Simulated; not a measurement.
# TiMoC2: the cost of one run

Method: DFT PBE, scalar-relativistic, plane waves, PAW.

## Step 1: The starting structure

Symmetry: R-3m, No. 166, trigonal system. Conventional cell: a = 3.064 Å, b = 3.064 Å, c = 15.170 Å, α = 90.00°, β = 90.00°, γ = 120.00°. Ti (site symmetry -3m) is surrounded by 6 C at 2.16 Å. Mo (site symmetry -3m) has 6 C at 2.19 Å as nearest neighbours. C (site symmetry 3m) has 3 Ti at 2.16 Å and 3 Mo at 2.19 Å as nearest neighbours.

Coordinates:

```
Ti Mo C
1.0
     1.53210    0.88456    5.05670
    -1.53210    0.88456    5.05670
     0.00000   -1.76911    5.05670
Ti Mo C
1 1 2
Cartesian
  0.0000 0.0000 0.0000
  0.0000 0.0000 7.5851
  0.0000 0.0000 11.3553
  0.0000 0.0000 3.8148
```

The structure comes from the Materials Project (structure only).

## Step 2: Functional and cell changed: r2SCAN

Against the listed cell: strain xx, yy, zz, yz, xz, xy = +5.4, +5.4, +2.4, +0.0, +0.0, +0.0 %; atoms moved by 0.25 Å root mean square, at most 0.35 Å.

Input file input.yaml:

```yaml
crystal:
  lattice:
    - [1.6155035325, 0.9327113994, 5.1802859569]
    - [-1.6155035325, 0.9327113994, 5.1802859569]
    - [0.0, -1.8654227988, 5.1802859569]
  atoms:
    - { symbol: Ti, position: [0.0, 0.0, 0.0] }
    - { symbol: Mo, position: [0.5, 0.5, 0.5] }
    - { symbol: C, position: [0.7252240642, 0.7252240642, 0.7252240642] }
    - { symbol: C, position: [0.2747759358, 0.2747759358, 0.2747759358] }
basis:
  ecutwfc: 500
kpoints:
  mp_grid: { grid: [18, 18, 18] }
hamiltonian:
  xc: r2scan
scf:
  occupations: { method: gaussian, width: 0.1 }
output:
  forces: true
  stress: true
  eigenvalues: true
```

Command:

```
dft run input.yaml --threads 1 --pin off --max-ram 1331MiB --backend cpu --events-out ev --progress --plain --runs-dir out
```

What time and memory should one allow on 1 thread of an Arm CPU, shared host?

About 90 s, with a peak of 0.9 GiB.
